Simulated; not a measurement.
# Sb2S: one candidate structure, part 3 of 3

Where does Sb2S go from the start given, anti-cadmium chloride type (R-3m, No. 166)?

DFT r2SCAN, scalar-relativistic, plane waves, PAW. The steps go on from the part before.

## (4) Relaxing cell and atoms

input.yaml

```yaml
crystal:
  lattice:
    - [1.971416677, 1.1381979492, 5.6898701567]
    - [-1.971416677, 1.1381979492, 5.6898701567]
    - [0.0, -2.2763958984, 5.6898701567]
  atoms:
    - { symbol: Sb, position: [0.775628461, 0.775628461, 0.775628461] }
    - { symbol: Sb, position: [0.224371539, 0.224371539, 0.224371539] }
    - { symbol: S, position: [0.0, 0.0, 0.0] }
basis:
  ecutwfc: 500
kpoints:
  mp_grid: { grid: [12, 12, 12] }
hamiltonian:
  xc: r2scan
scf:
  occupations: { method: gaussian, width: 0.1 }
output:
  forces: true
  stress: true
  eigenvalues: true
relax:
  adjacent_minimum: "off"
  f_tol: 0.01
  max_steps: 80
  cell: { stress_tol: 0.05 }
```

Run with:

```bash
> dft run input.yaml --threads 1 --pin off --max-ram 2560MiB --backend cpu --events-out ev --progress --plain --runs-dir out
```

Standard output:

```text
Warning: RAYON_NUM_THREADS=1 ignored (pool sized by the plan → 1); use --threads N
basis.fft_grid_basis auto: the FFT boxes are laid along the combinations [[1, 0, -1], [0, 1, -1], [0, 0, 1]] of the cell's own vectors, 3.943, 3.943 and 6.128 Å long. The dense box has 30×30×45 points. Along the cell's own vectors, as sized, it would have 45×45×45, 2.25 times as many. Of the 12 symmetry operations that the crystal satisfies within crystal.symmetry.tolerance (time reversal apart; of a slab, those that keep its plane) the dense box along the cell's own vectors carries 12, and the one as laid loses 8 of those. basis.fft_grid_basis: typed keeps the cell's own vectors: state it where this run's energies or levels are differenced outside the engine with another run's, or held beside a run that keeps those vectors.
Engine: dft, x86_64-unknown-linux-gnu
Pseudopotentials: kind: paw
Pseudopotential: Sb, paw, valence charge 15, recommended cutoff 500 eV (meta_gga), Sb.paw
Pseudopotential: S, paw, valence charge 6, recommended cutoff 500 eV (meta_gga), S.paw
Functional definition: r2SCAN
  parameter k0 = 0.174
  parameter k1 = 0.065
  parameter a1 = 4.9479
  exchange = r2scan_x(k0 = k0, k1 = k1, a1 = a1)
  correlation = r2scan_c
Crystal: 3 atoms, lattice volume = 76.604 Å³
Basis set: ecut = 500 eV, 1935 PW (Γ), FFT grids on a1−a3, a2−a3, a3, exchange–correlation on 120×120×180 points (64 copies of the dense FFT grid, shifted against one another)
Bands: 22, of which v1, the nominal top of the filled ones, is band 18 counted from 1 (17 counted from 0)
Symmetry: 12 space group operations
Space group: R-3m (ITA 166), of the structure as read, at distance tolerance 4.2e-5 Å
k-points: 189 of 1728
Non-local potential: Sb, projectors of the file, l = 0: 2, l = 1: 2, l = 2: 2, l = 3: 2
Non-local potential: S, projectors of the file, l = 0: 2, l = 1: 2, l = 2: 2
PAW form: soft (Blöchl's): semilocal exchange-correlation on the pseudo side does not see the compensation charge
PAW frozen core: Sb, regenerated for the run's functional (the file was generated under x = pbe(κ = 0.804, μ = 0.2195149727645171), c = pbe(β = 0.06672455060314922))
PAW frozen core: S, regenerated for the run's functional (the file was generated under x = pbe(κ = 0.804, μ = 0.2195149727645171), c = pbe(β = 0.06672455060314922))
PAW one-centre angular grid: Sb, 590 points (default); XC on 160 Gauss nodes
PAW one-centre angular grid: S, 302 points (default); XC on 160 Gauss nodes
Initial density: superposition of atomic densities (neutral atoms: chi_scale 0, normalization atom), corrected by the library's trained network
Initial wavefunctions: pseudopotential atomic-orbital guess
Functional: x = r2scan, c = r2scan; τ floored in thin density (d = 2e-4 eV/Å³)
SCF iter   1: F=—  HF=-13903.413644 eV  |F-HF|=—  |Δ(HF+E_count)|=         —  Δρ=5.53e-3  dr2=1.20e-2  dr2_τ=2.18e-3  ethr=1.77e-3  ⟨swp⟩=6.2  Hψ=20321  notcnv=0
preconditioner: auto → Kerker (q_TF=auto, 2.406 Å⁻¹)  [metal: Δε(μ)=0.003 eV  Ē_g=8.542 eV  σ=0.100 eV  W_gap=0.02  n_scr=22 (ndim 8)  ℏωp=17.0 eV  f_vac=0.000  D(μ)=1.83/eV (n_scr^D=14)]
SCF iter   2: F=—  HF=-13903.437064 eV  |F-HF|=—  |Δ(HF+E_count)|=   2.34e-2  Δρ=3.04e-3  dr2=3.58e-3  dr2_τ=1.35e-4  ethr=3.33e-5  ⟨swp⟩=2.0  Hψ=7791  notcnv=0  defer=12
SCF iter   3: F=—  HF=-13903.438433 eV  |F-HF|=—  |Δ(HF+E_count)|=   1.37e-3  Δρ=8.04e-4  dr2=3.80e-4  dr2_τ=2.19e-5  ethr=9.96e-6  ⟨swp⟩=2.1  Hψ=5009  notcnv=0  defer=12
SCF iter   4: F=—  HF=-13903.438529 eV  |F-HF|=—  |Δ(HF+E_count)|=   9.62e-5  Δρ=1.64e-4  dr2=3.63e-5  dr2_τ=3.14e-7  ethr=1.06e-6  ⟨swp⟩=2.0  Hψ=5554  notcnv=0  defer=12
SCF iter   5: F=—  HF=-13903.438539 eV  |F-HF|=—  |Δ(HF+E_count)|=   9.55e-6  Δρ=4.83e-5  dr2=5.61e-6  dr2_τ=6.34e-8  ethr=1.01e-7  ⟨swp⟩=2.0  Hψ=5282  notcnv=0  defer=12
SCF iter   6: F=—  HF=-13903.438540 eV  |F-HF|=—  |Δ(HF+E_count)|=   4.99e-7  Δρ=1.57e-5  dr2=3.52e-7  dr2_τ=8.10e-9  ethr=1.56e-8  ⟨swp⟩=2.0  Hψ=5377  notcnv=0  defer=12
SCF iter   7: F=-13903.438540 eV  HF=-13903.438540 eV  |F-HF|=1.91e-9  |Δ(HF+E_count)|=   1.07e-7  Δρ=4.55e-6  dr2=2.69e-8  dr2_τ=4.37e-10  ethr=2.78e-10  ⟨swp⟩=6.3  Hψ=18147  notcnv=0
SCF 1 converged in 7 iterations: F = -13903.438540 eV  dr2 = 2.69e-8
relax step   1: F+E_penalty+E_count = -13903.43853964 eV  Δ(F+E_penalty+E_count) = +0.000e0 eV  max|allowed force component| = 1.365e-2 eV/Å  Δτ_max = 0.0000 Å  P = -0.230 GPa  Ω = 76.604 Å³  (7 SCF iters, dr2 threshold 1.00e-7 eV, accepted)
Crystal: 3 atoms, lattice volume = 76.188 Å³
Basis set: ecut = 500 eV, 1899 PW (Γ), FFT grids on a1−a3, a2−a3, a3, exchange–correlation on 120×120×180 points (64 copies of the dense FFT grid, shifted against one another)
Initial density: handed on by an earlier stage of this run
Initial wavefunctions: those handed on with the density
iter 1 solved again at ethr=6.22e-7 eV; its pass at ethr=3.10e-3 eV (dr2=2.24e-4 eV) is discarded
SCF iter   1: F=—  HF=-13903.437701 eV  |F-HF|=—  |Δ(HF+E_count)|=         —  Δρ=3.50e-4  dr2=1.88e-4  dr2_τ=7.27e-4  ethr=6.22e-7  ⟨swp⟩=3.1  Hψ=24918  notcnv=0
preconditioner: auto → Kerker (q_TF=auto, 2.408 Å⁻¹)  [metal: Δε(μ)=0.018 eV  Ē_g=8.565 eV  σ=0.100 eV  W_gap=0.10  n_scr=22 (ndim 8)  ℏωp=17.0 eV  f_vac=0.000  D(μ)=1.88/eV (n_scr^D=14)]
SCF iter   2: F=—  HF=-13903.439041 eV  |F-HF|=—  |Δ(HF+E_count)|=   1.34e-3  Δρ=2.52e-4  dr2=6.59e-5  dr2_τ=1.03e-6  ethr=5.21e-7  ⟨swp⟩=2.6  Hψ=7918  notcnv=0
SCF iter   3: F=—  HF=-13903.439049 eV  |F-HF|=—  |Δ(HF+E_count)|=   8.58e-6  Δρ=9.38e-5  dr2=1.69e-5  dr2_τ=6.36e-7  ethr=1.83e-7  ⟨swp⟩=2.3  Hψ=5475  notcnv=0
SCF iter   4: F=—  HF=-13903.439048 eV  |F-HF|=—  |Δ(HF+E_count)|=   1.95e-6  Δρ=4.33e-5  dr2=1.70e-6  dr2_τ=3.58e-8  ethr=4.70e-8  ⟨swp⟩=2.6  Hψ=5281  notcnv=0
SCF iter   5: F=—  HF=-13903.439048 eV  |F-HF|=—  |Δ(HF+E_count)|=   4.06e-7  Δρ=2.03e-5  dr2=4.27e-7  dr2_τ=8.31e-9  ethr=4.73e-9  ⟨swp⟩=1.7  Hψ=4683  notcnv=0
SCF iter   6: F=-13903.439048 eV  HF=-13903.439048 eV  |F-HF|=1.40e-9  |Δ(HF+E_count)|=   9.25e-8  Δρ=4.40e-6  dr2=2.10e-8  dr2_τ=6.56e-10  ethr=8.33e-10  ⟨swp⟩=5.6  Hψ=17120  notcnv=0
SCF 2 converged in 6 iterations: F = -13903.439048 eV  dr2 = 2.10e-8
relax step   2: F+E_penalty+E_count = -13903.43904804 eV  Δ(F+E_penalty+E_count) = -5.084e-4 eV  max|allowed force component| = 1.318e-2 eV/Å  Δτ_max = 0.0030 Å  P = +0.257 GPa  Ω = 76.188 Å³  energy of the carried Pulay correction = +3.210e-5 eV  (6 SCF iters, dr2 threshold 3.00e-7 eV, accepted)
Crystal: 3 atoms, lattice volume = 76.461 Å³
iter 1 solved again at ethr=1.85e-7 eV; its pass at ethr=3.10e-3 eV (dr2=6.68e-5 eV) is discarded
SCF iter   1: F=—  HF=-13903.438951 eV  |F-HF|=—  |Δ(HF+E_count)|=         —  Δρ=1.42e-4  dr2=4.42e-5  dr2_τ=1.57e-4  ethr=1.85e-7  ⟨swp⟩=2.9  Hψ=23558  notcnv=0
preconditioner: auto → Kerker (q_TF=auto, 2.406 Å⁻¹)  [metal: Δε(μ)=0.015 eV  Ē_g=8.542 eV  σ=0.100 eV  W_gap=0.09  n_scr=22 (ndim 8)  ℏωp=17.0 eV  f_vac=0.000  D(μ)=1.89/eV (n_scr^D=14)]
SCF iter   2: F=—  HF=-13903.439283 eV  |F-HF|=—  |Δ(HF+E_count)|=   3.32e-4  Δρ=7.92e-5  dr2=8.51e-6  dr2_τ=2.75e-7  ethr=1.23e-7  ⟨swp⟩=3.0  Hψ=8420  notcnv=0
SCF iter   3: F=—  HF=-13903.439282 eV  |F-HF|=—  |Δ(HF+E_count)|=   2.40e-7  Δρ=3.91e-5  dr2=2.96e-6  dr2_τ=5.54e-8  ethr=2.36e-8  ⟨swp⟩=1.2  Hψ=4432  notcnv=0
SCF iter   4: F=—  HF=-13903.439282 eV  |F-HF|=—  |Δ(HF+E_count)|=   1.96e-7  Δρ=1.08e-5  dr2=2.98e-7  dr2_τ=5.21e-9  ethr=8.21e-9  ⟨swp⟩=2.6  Hψ=5289  notcnv=0
SCF iter   5: F=-13903.439282 eV  HF=-13903.439282 eV  |F-HF|=1.21e-8  |Δ(HF+E_count)|=   2.17e-8  Δρ=5.22e-6  dr2=4.09e-8  dr2_τ=6.92e-10  ethr=4.69e-10  ⟨swp⟩=5.6  Hψ=17151  notcnv=0
SCF 3 converged in 5 iterations: F = -13903.439282 eV  dr2 = 4.09e-8
relax step   3: F+E_penalty+E_count = -13903.43928226 eV  Δ(F+E_penalty+E_count) = -2.342e-4 eV  max|allowed force component| = 9.046e-3 eV/Å  Δτ_max = 0.0014 Å  P = +0.032 GPa  Ω = 76.461 Å³  energy of the carried Pulay correction = +1.104e-5 eV  (5 SCF iters, dr2 threshold 1.69e-7 eV, accepted)
Initial wavefunctions: pseudopotential atomic-orbital guess (no wavefunctions were taken with the density)
iter 1 solved again at ethr=1.24e-7 eV; its pass at ethr=3.10e-3 eV (dr2=4.48e-5 eV) is discarded
SCF iter   1: F=—  HF=-13903.439271 eV  |F-HF|=—  |Δ(HF+E_count)|=         —  Δρ=6.25e-6  dr2=4.17e-8  dr2_τ=5.43e-9  ethr=1.24e-7  ⟨swp⟩=3.1  Hψ=31198  notcnv=0
preconditioner: auto → Kerker (q_TF=auto, 2.406 Å⁻¹)  [metal: Δε(μ)=0.016 eV  Ē_g=8.543 eV  σ=0.100 eV  W_gap=0.09  n_scr=22 (ndim 8)  ℏωp=17.0 eV  f_vac=0.000  D(μ)=1.89/eV (n_scr^D=14)]
SCF iter   2: F=—  HF=-13903.439272 eV  |F-HF|=—  |Δ(HF+E_count)|=   9.17e-7  Δρ=4.19e-6  dr2=2.10e-8  dr2_τ=4.26e-10  ethr=1.16e-10  ⟨swp⟩=2.5  Hψ=7700  notcnv=0
SCF iter   3: F=—  HF=-13903.439272 eV  |F-HF|=—  |Δ(HF+E_count)|=   6.18e-9  Δρ=1.52e-6  dr2=3.99e-9  dr2_τ=7.32e-11  ethr=5.85e-11  ⟨swp⟩=2.6  Hψ=5473  notcnv=0
SCF iter   4: F=—  HF=-13903.439272 eV  |F-HF|=—  |Δ(HF+E_count)|=  2.13e-10  Δρ=9.06e-7  dr2=6.04e-10  dr2_τ=2.15e-11  ethr=1.11e-11  ⟨swp⟩=2.3  Hψ=5347  notcnv=0
SCF iter   5: F=—  HF=-13903.439272 eV  |F-HF|=—  |Δ(HF+E_count)|=  1.20e-10  Δρ=1.59e-7  dr2=3.01e-11  dr2_τ=1.46e-12  ethr=1.68e-12  ⟨swp⟩=2.9  Hψ=7551  notcnv=0
SCF iter   6: F=-13903.439272 eV  HF=-13903.439272 eV  |F-HF|=7.28e-12  |Δ(HF+E_count)|=  1.82e-11  Δρ=8.25e-8  dr2=3.93e-12  dr2_τ=7.59e-14  ethr=1.00e-12  ⟨swp⟩=6.7  Hψ=19809  notcnv=0
SCF 4 converged in 6 iterations: F = -13903.439272 eV  dr2 = 3.93e-12
relax step   4: F+E_penalty+E_count = -13903.43927180 eV  Δ(F+E_penalty+E_count) = +1.046e-5 eV  max|allowed force component| = 9.034e-3 eV/Å  Δτ_max = 0.0000 Å  P = +0.031 GPa  Ω = 76.461 Å³  stress off target by 3.62e-2 GPa  SCF on the basis re-selected at this cell (its energy is not comparable with the rows above)  (6 SCF iters)
basis re-selected at this cell: Δ(F+E_penalty+E_count) = +1.046e-5 eV, ΔP = -0.000 GPa vs the last step (what re-selecting the basis moved, of the pressure what is left beyond the Pulay correction that the steps carried, after the strain that the cell walked since its last selection, with what the two solves' SCF thresholds leave and, on support functions, any second-order correction that the steps lacked; it is no measure of the basis error at this ecutwfc). This SCF's stress stands 3.62e-2 GPa from its target on what of the cell is left free (relax.cell.stress_tol is 5.00e-2 GPa) and its largest allowed force component is 9.03e-3 eV/Å (relax.f_tol is 1.00e-2 eV/Å): within both
SCF converged after 6 iterations
Free energy (F): -13903.439272 eV
Harris-Foulkes:  -13903.439272 eV  (|F-HF|=7.28e-12)
Internal energy: -13903.429804 eV  (E = F + TS)
E sigma→0 (E₀):  -13903.434538 eV
Entropy (-TS):   -0.009468 eV (-3.156 meV/atom)
Fermi energy:    9.542618 eV
--- Per-component energies (eV) ---
  E_band       = -352.152197
  E_kinetic    = 516.190892
  E_local      = -3322.903126  (includes V_loc(G=0)·N_el)
  E_nonlocal   = 753.791525
  E_hartree    = 1498.280495
  E_xc         = -345.020874
  E_vxc        = -298.421752  (∫ρ·V_xc dr)
  E_paw        = -9811.741768  (= ΣΔE_a)
  E_vpaw       = -1015.761266  (= ΣTr[D̂ρ^β])
  E_aug_tail   = -0.000000  (compensation charges beyond the density's cutoff)
  E_vtau       = 18.390644  (kinetic-family band-sum trace: ∫τ·v_τ [+ j·A + Jᵃ·Aᵃ] dr)
  E_ewald      = -3192.929255
  E_core_change = 0.902307  (= ΣΔE_core)
  E_smearing   = -0.009468  (= −TS)
  E_closure    = -0.000000  (closes the sum)
  Σ components = -13903.439272   (vs F -13903.439272, Δ=0.00e0)
--- Forces (eV/Å), atoms counted from 1 ---
  atom   1  Sb     0.00000000    -0.00000000     0.00903437
  atom   2  Sb    -0.00000000     0.00000000    -0.00903437
  atom   3  S     -0.00000000     0.00000000     0.00000000
  max |Σ_I F_I| component: 1.73e-18 eV/Å
--- Stress (GPa, compression-positive) ---
        0.036161       0.000000       0.000000
        0.000000       0.036161      -0.000000
        0.000000      -0.000000       0.021450
  P = ⅓ Tr σ = 0.0313 GPa (0.313 kbar)
--- Band table (eV; the first three rows and the last of 189) ---
  k-point 0: bands = ["-20.5783", "-20.5783", "-20.5314", "-20.5077", "-20.5077", "-20.4582", "-20.4411", "-20.4411", "-20.3962", "-20.3962", "-5.2622", "-1.3284", "0.8352", "7.1412", "7.1412", "8.4313", "8.5315", "9.3967", "9.3967", "12.4369", "12.4369", "14.5799"]
  k-point 1: bands = ["-20.5779", "-20.5765", "-20.5296", "-20.5078", "-20.5060", "-20.4588", "-20.4416", "-20.4415", "-20.3990", "-20.3963", "-5.1983", "-1.3026", "0.9161", "6.5279", "7.0611", "7.6497", "9.0293", "9.2625", "10.0202", "12.2151", "12.5701", "14.1775"]
  k-point 2: bands = ["-20.5768", "-20.5709", "-20.5253", "-20.5072", "-20.5009", "-20.4610", "-20.4432", "-20.4423", "-20.4070", "-20.3966", "-5.0136", "-1.2184", "1.1115", "5.5405", "6.5997", "6.8633", "8.9222", "9.5499", "10.6212", "11.6567", "12.9274", "13.4923"]
  k-point 188: bands = ["-20.5769", "-20.5769", "-20.5325", "-20.5070", "-20.5070", "-20.4568", "-20.4419", "-20.4419", "-20.3977", "-20.3977", "-4.8359", "-2.9118", "3.3337", "5.9343", "6.9017", "6.9017", "10.5366", "10.5366", "11.2234", "11.3791", "11.3791", "12.7867"]
--- Relaxed structure (3 steps of the walk, 3 accepted, 1 SCFs on fresh bases) ---
  F+E_penalty+E_count = -13903.43927180 eV   max|allowed force component| = 9.034e-3 eV/Å   (the final SCF, on the basis selected at the relaxed cell)
  cell:  # Å, volume = 76.4606 Å³
    - [1.9761444878528083, 1.1409275520194142, 5.652100541817216]
    - [-1.9761444878528083, 1.1409275520194142, 5.652100541817216]
    - [-2.150197330880854e-34, -2.2818551040388275, 5.652100541817216]
  atoms:
    - { symbol: Sb, position: [0.7757198835884163, 0.7757198835884163, 0.7757198835884163] }
    - { symbol: Sb, position: [0.2242801164115838, 0.2242801164115838, 0.2242801164115838] }
    - { symbol: S, position: [8.468868690234745e-21, 8.468868690234649e-21, 8.468868690235e-21] }
```

Wall time 2.2 min (1 thread of Intel Xeon Platinum 8375C at 2.90GHz (Ice Lake), shared host); peak memory 0.82 GiB.

The steps of the relaxation:

```csv
step,energy from step 1 (eV/cell),largest force component (eV/Å),pressure (GPa),volume (Å³)
1,0.0000,0.0136,-0.23,76.60
2,-0.0005,0.0132,0.26,76.19
3,-0.0007,0.0090,0.03,76.46
4,-0.0007,0.0090,0.03,76.46
```

Step 1 is the start. Step 4 repeats the geometry before it on a plane-wave basis chosen anew for that cell, so its energy need not be comparable with the rows above.

Lengths and angles in the start's conventional setting:

|  | before | after | change |
| --- | --- | --- | --- |
| a (Å) | 3.943 | 3.952 | +0.2 % |
| b (Å) | 3.943 | 3.952 | +0.2 % |
| c (Å) | 17.070 | 16.956 | -0.7 % |
| volume (Å³/atom) | 25.53 | 25.49 | -0.2 % |
| shortest distance (Å) | 2.940 | 2.937 | -0.1 % |
| space group (0.01 Å) | R-3m | R-3m | same |

The run keeps the 12 symmetry operations of the start, so it could not have lowered the symmetry.

## (5) Results

What follows sums up all 3 parts. Changes of volume or cell count from the first structure of part 1.

Formation energies count from the elements, computed with the same settings in runs not shown here.

```
                          quantity                                                                        value
               cell (conventional)  a = 3.952 Å, b = 3.952 Å, c = 16.956 Å, α = 90.00°, β = 90.00°, γ = 120.00°
                       space group                                                               R-3m (No. 166)
                            volume                                                                25.49 Å³/atom
                   gap on the mesh                                                                 none (metal)
formation energy from the elements                                                               +0.211 eV/atom
```

The space group stayed R-3m, and from the first guess the volume went from 26.47 to 25.49 Å³/atom. The formation energy of +0.21 eV/atom is positive, so the elements lie lower than this structure; another structure of the compound can lie lower. The runs treat Sb without spin-orbit coupling.
